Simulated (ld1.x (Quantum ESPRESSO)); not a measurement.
# Ac: generating and testing an ultrasoft potential, part 2 of 2

Aim: build the potential from the settings below, then test how well it stands in for the atom: other configurations, scattering, ghost states and the plane-wave cutoff that it needs.

ld1.x (Quantum ESPRESSO) 7.5; PBE, scalar-relativistic. Earlier steps stand in the parts before.

## Step 3: Configuration tests

File Ac.test.in:

```
 &input
   title='Ac', zed=89., rel=1, dft='PBE', iswitch=2,
   config='[Rn] 5f0 6d1 7s1 7p0'
 /
 &test
   file_pseudo='Ac.UPF', nconf=8,
   configts(1)='5f0 6s2 6p6 6d1 7s1 7p0',
   configts(2)='5f0 6s2 6p6 6d1 7s2 7p0',
   configts(3)='5f0 6s2 6p6 6d1 7s0 7p0',
   configts(4)='5f0 6s2 6p6 6d0 7s0 7p0',
   configts(5)='5f0 6s2 6p6 6d0 7s2 7p1',
   configts(6)='5f1 6s2 6p6 6d0 7s1 7p0',
   configts(7)='5f0 6s2 6p5 6d1 7s2 7p0',
   configts(8)='5f1 6s2 6p6 6d0 7s2 7p0'
 /
```

On the command line:

```
$ ld1.x < Ac.test.in > Ac.test.out
```

Ac.test.out, the pseudopotential blocks, each with the warnings that came before it:

```text
     Warning: n=1, l=0 expected 0 nodes, found 1
     Warning: n=2, l=1 expected 0 nodes, found 1
     ---------------------- Testing the pseudopotential ----------------------

     Ac
     scalar relativistic calculation

     atomic number is 89.00   valence charge is 11.00
     dft =PBE   lsd =0 sic =0 latt =0  beta=0.20 tr2=1.0E-14
     mesh =1289 r(mesh) = 100.62127 xmin = -7.00 dx = 0.01250

     n l     nl             e AE (Ry)        e PS (Ry)    De AE-PS (Ry)
     4 3     5F   1( 0.00)       -0.41127       -0.49321        0.08194  !
     1 0     6S   1( 2.00)       -3.40813       -3.49997        0.09184  !
     2 1     6P   1( 6.00)       -1.90167       -1.97676        0.07510  !
     3 2     6D   1( 1.00)       -0.54736       -0.59496        0.04760  !
     2 0     7S   1( 1.00)       -0.63738       -0.53947       -0.09790  !
     3 1     7P   1( 0.00)       -0.37786       -0.36033       -0.01754  !

     eps = 8.2E-15  iter = 19

     Etot =  -51407.302175 Ry,  -25703.651087 Ha, -699431.977668 eV
     Etotps =  -119.576186 Ry,     -59.788093 Ha,   -1626.916898 eV

     Ekin =      10.805119 Ry,       5.402559 Ha,     147.011128 eV
     Encl =    -110.112001 Ry,     -55.056000 Ha,   -1498.150094 eV
     Ehrt =      40.974183 Ry,      20.487092 Ha,     557.482165 eV
     Ecxc =     -70.218219 Ry,     -35.109110 Ha,    -955.367542 eV
     (Ecc =     -60.134249 Ry,     -30.067124 Ha,    -818.168138 eV)
     Epseu=       8.974732 Ry,       4.487366 Ha,     122.107445 eV

     ---------------------- End of pseudopotential test ----------------------

     ---------------------- Testing the pseudopotential ----------------------

     Ac
     [...]
     n l     nl             e AE (Ry)        e PS (Ry)    De AE-PS (Ry)
     4 3     5F   1( 0.00)        0.00119        0.00154       -0.00036
     1 0     6S   1( 2.00)       -2.98315       -3.13152        0.14837  !
     2 1     6P   1( 6.00)       -1.47887       -1.60634        0.12747  !
     3 2     6D   1( 1.00)       -0.16552       -0.24461        0.07909  !
     2 0     7S   1( 2.00)       -0.28994       -0.24238       -0.04756  !
     3 1     7P   1( 0.00)       -0.08705       -0.09883        0.01178  !

     eps = 1.4E-15  iter = 18

     Etot =  -51407.762214 Ry,  -25703.881107 Ha, -699438.236826 eV
     Etotps =  -119.965288 Ry,     -59.982644 Ha,   -1632.210892 eV
     dEtot_ae =      -0.460040 Ry
     dEtot_ps =      -0.389101 Ry,   Delta E=      -0.070938 Ry

     [...]
     ---------------------- End of pseudopotential test ----------------------

     ---------------------- Testing the pseudopotential ----------------------

     Ac
     [...]
     n l     nl             e AE (Ry)        e PS (Ry)    De AE-PS (Ry)
     4 3     5F   1( 0.00)       -0.89156       -0.90676        0.01520  !
     1 0     6S   1( 2.00)       -3.90100       -3.91916        0.01816  !
     2 1     6P   1( 6.00)       -2.38775       -2.39659        0.00885  !
     3 2     6D   1( 1.00)       -0.98186       -0.98456        0.00271
     2 0     7S   1( 0.00)       -1.02311       -0.85523       -0.16788  !
     3 1     7P   1( 0.00)       -0.70823       -0.63997       -0.06826  !

     eps = 2.1E-15  iter =  7

     Etot =  -51406.475331 Ry,  -25703.237666 Ha, -699420.727891 eV
     Etotps =  -118.880613 Ry,     -59.440306 Ha,   -1617.453133 eV
     dEtot_ae =       0.826843 Ry
     dEtot_ps =       0.695574 Ry,   Delta E=       0.131269 Ry

     [...]
     ---------------------- End of pseudopotential test ----------------------

     ---------------------- Testing the pseudopotential ----------------------

     Ac
     [...]
     n l     nl             e AE (Ry)        e PS (Ry)    De AE-PS (Ry)
     4 3     5F   1( 0.00)       -1.53937       -1.58521        0.04584  !
     1 0     6S   1( 2.00)       -4.56986       -4.61845        0.04859  !
     2 1     6P   1( 6.00)       -3.03126       -3.06231        0.03105  !
     3 2     6D   1( 0.00)       -1.53791       -1.55360        0.01570  !
     2 0     7S   1( 0.00)       -1.49917       -1.27205       -0.22712  !
     3 1     7P   1( 0.00)       -1.10854       -1.03564       -0.07290  !

     eps = 7.8E-16  iter =  7

     Etot =  -51405.219910 Ry,  -25702.609955 Ha, -699403.647020 eV
     Etotps =  -117.616771 Ry,     -58.808386 Ha,   -1600.257698 eV
     dEtot_ae =       2.082264 Ry
     dEtot_ps =       1.959415 Ry,   Delta E=       0.122849 Ry

     [...]
     ---------------------- End of pseudopotential test ----------------------

     ---------------------- Testing the pseudopotential ----------------------

     Ac
     [...]
     n l     nl             e AE (Ry)        e PS (Ry)    De AE-PS (Ry)
     4 3     5F   1( 0.00)       -0.15148       -0.19692        0.04544  !
     1 0     6S   1( 2.00)       -3.15573       -3.35868        0.20295  !
     2 1     6P   1( 6.00)       -1.63919       -1.81332        0.17413  !
     3 2     6D   1( 0.00)       -0.27350       -0.35555        0.08205  !
     2 0     7S   1( 2.00)       -0.37223       -0.31737       -0.05486  !
     3 1     7P   1( 1.00)       -0.14244       -0.15402        0.01158  !

     eps = 1.8E-15  iter = 19

     Etot =  -51407.657733 Ry,  -25703.828866 Ha, -699436.815285 eV
     Etotps =  -119.778787 Ry,     -59.889393 Ha,   -1629.673415 eV
     dEtot_ae =      -0.355558 Ry
     dEtot_ps =      -0.202600 Ry,   Delta E=      -0.152958 Ry

     [...]
     ---------------------- End of pseudopotential test ----------------------

     ---------------------- Testing the pseudopotential ----------------------

     Ac
     [...]
     n l     nl             e AE (Ry)        e PS (Ry)    De AE-PS (Ry)
     4 3     5F   1( 1.00)       -0.27774       -0.31110        0.03336  !
     1 0     6S   1( 2.00)       -3.25128       -3.28030        0.02902  !
     2 1     6P   1( 6.00)       -1.78136       -1.81810        0.03674  !
     3 2     6D   1( 0.00)       -0.49244       -0.52865        0.03620  !
     2 0     7S   1( 1.00)       -0.60377       -0.52289       -0.08087  !
     3 1     7P   1( 0.00)       -0.36131       -0.34945       -0.01186  !

     eps = 8.0E-15  iter = 21

     Etot =  -51407.125678 Ry,  -25703.562839 Ha, -699429.576313 eV
     Etotps =  -119.409507 Ry,     -59.704754 Ha,   -1624.649110 eV
     dEtot_ae =       0.176496 Ry
     dEtot_ps =       0.166679 Ry,   Delta E=       0.009817 Ry

     [...]
     ---------------------- End of pseudopotential test ----------------------

     ---------------------- Testing the pseudopotential ----------------------

     Ac
     [...]
     n l     nl             e AE (Ry)        e PS (Ry)    De AE-PS (Ry)
     4 3     5F   1( 0.00)       -0.64592       -0.83970        0.19378  !
     1 0     6S   1( 2.00)       -3.66385       -3.90061        0.23676  !
     2 1     6P   1( 5.00)       -2.11617       -2.30305        0.18688  !
     3 2     6D   1( 1.00)       -0.67522       -0.78891        0.11369  !
     2 0     7S   1( 2.00)       -0.72415       -0.62424       -0.09991  !
     3 1     7P   1( 0.00)       -0.42828       -0.44145        0.01317  !

     eps = 5.8E-16  iter = 15

     Etot =  -51405.975018 Ry,  -25702.987509 Ha, -699413.920786 eV
     Etotps =  -118.017851 Ry,     -59.008926 Ha,   -1605.714666 eV
     dEtot_ae =       1.327156 Ry
     dEtot_ps =       1.558335 Ry,   Delta E=      -0.231179 Ry

     [...]
     ---------------------- End of pseudopotential test ----------------------
```

1 test gave no usable energy difference (5f1 6s2 6p6 6d0 7s2 7p0); the test run stopped with "problems with find_qi".

The tests as a table, with energies relative to 5f0 6s2 6p6 6d1 7s1 7p0.

| valence configuration | charge | ΔE all-electron (eV) | error AE − PS (meV) |
| --- | --- | --- | --- |
| 5f0 6s2 6p6 6d1 7s2 7p0 | 0 | -6.259 | -965 |
| 5f0 6s2 6p6 6d1 7s0 7p0 | +2 | 11.250 | +1786 |
| 5f0 6s2 6p6 6d0 7s0 7p0 | +3 | 28.331 | +1671 |
| 5f0 6s2 6p6 6d0 7s2 7p1 | 0 | -4.838 | -2081 |
| 5f1 6s2 6p6 6d0 7s1 7p0 | +1 | 2.401 | +134 |
| 5f0 6s2 6p5 6d1 7s2 7p0 | +1 | 18.057 | -3145 |

## Step 4: Scattering by logarithmic derivatives

Taken from the files of the generation run. The phase is arctan(r·u′/u) with u = r·R, unwrapped, with energies in Ry. A pole is an energy at which the radial function vanishes at the test radius. The pseudo phase is shifted by a multiple of π to meet the all-electron one at the reference energy. Levels narrower than the energy grid can be missing from the poles. Left out: p, where the overlap operator is not positive , so their phases aren't trusted. The last column is the largest difference on the grid between −1 and +1 Ry.

| channel | radius (bohr) | reference (Ry) | poles AE | poles PS | window around the reference with phases within 0.05 rad (Ry) | largest difference near zero (rad) |
| --- | --- | --- | --- | --- | --- | --- |
| s | 3.69 | -0.64 | -3.39, 0.76 | -3.48, 1.36, 3.76 | not even at the reference energy | 1.308 |
| d | 3.69 | -0.55 | -0.03, 3.85 | -0.09, 3.62 | not even at the reference energy | 0.250 |
| f | 3.69 | -0.41 | -0.31, 2.27 | -0.41, 2.21 | not even at the reference energy | 0.418 |

Phases (rad) along the scan:

```
E (Ry)    s AE    s PS    f AE    f PS
 -5.00   1.432   1.432   1.448   1.448
 -4.48   1.421   1.421   1.441   1.441
 -3.96   1.403   1.403   1.433   1.432
 -3.44   1.096  -1.676   1.422   1.422
 -2.92  -1.757  -1.755   1.409   1.408
 -2.40  -1.796  -1.788   1.392   1.391
 -1.88  -1.857  -1.835   1.367   1.365
 -1.36  -1.990  -1.918   1.325   1.321
 -0.84  -2.542  -2.115   1.222   1.199
 -0.32  -4.218  -2.910  -1.555  -1.699
  0.20  -4.588  -4.207  -1.965  -2.014
  0.72  -4.706  -4.539  -2.840  -3.084
  1.24  -4.780  -4.681  -4.339  -4.391
  1.76  -4.854  -4.876  -4.608  -4.625
  2.28  -4.973  -7.516  -4.713  -4.724
  2.80  -5.356  -7.763  -4.791  -4.802
  3.32  -7.082  -7.824  -4.890  -4.906
  3.84  -7.597  -7.859  -5.148  -5.202
  4.36  -7.724  -7.886  -6.913  -7.019
  4.88  -7.784  -7.912  -7.609  -7.614
```

## Step 5: Cutoff and ghost test in a Bessel basis

A separate test, outside the generator: the pseudo-atom's Hamiltonian at the reference potential is diagonalised in spherical Bessel functions j_l(qr) that vanish at 20 bohr, with q² up to the cutoff.

Even at 400 Ry an occupied level stays 1346 mRy from its reference, so no cutoffs are read; the levels have long settled, so the basis size isn't the cause: the level found isn't the valence state, or the test fails for this file. The overlap operator is not positive in p (lowest eigenvalue -0.043), so the test is not defined there. The ghost test is not conclusive.

## Step 6: What came out

This closing draws on all 2 parts.

| quantity | value |
| --- | --- |
| cutoffs | not determined |
| bound ghosts | not determined |
| largest miss of a reference level | 1332 meV (7s) |
| largest test error (AE − PS) | -3145 meV, for 5f0 6s2 6p5 6d1 7s2 7p0 (1 test unsolved) |
| largest phase difference near zero energy, channels read | 1.308 rad |
| lowest eigenvalue of the overlap (Bessel basis) | -0.043 (p) |

**Reading.** The overlap operator is not positive definite in p, so a plane-wave run would break down once the basis is large enough. Already in the reference configuration the 7s level is off by 1332 meV. The worst unpolarised test, 5f0 6s2 6p5 6d1 7s2 7p0, is off by 3145 meV on 18.1 eV; by total energies transferability rates as poor. Even at 400 Ry an occupied level stays 1346 mRy from its reference, so no cutoffs are read; the levels have long settled, so the basis size isn't the cause: the level found isn't the valence state, or the test fails for this file. Ghosts could not be judged. Of the channels read, s scatters worst near zero energy, by up to 1.31 rad. All of this concerns the isolated atom, not yet a solid.

Cost: the calculation behind this took 4.3 s (wall time) on one thread of Arm Neoverse V1. The machine was shared, so the time is rough.
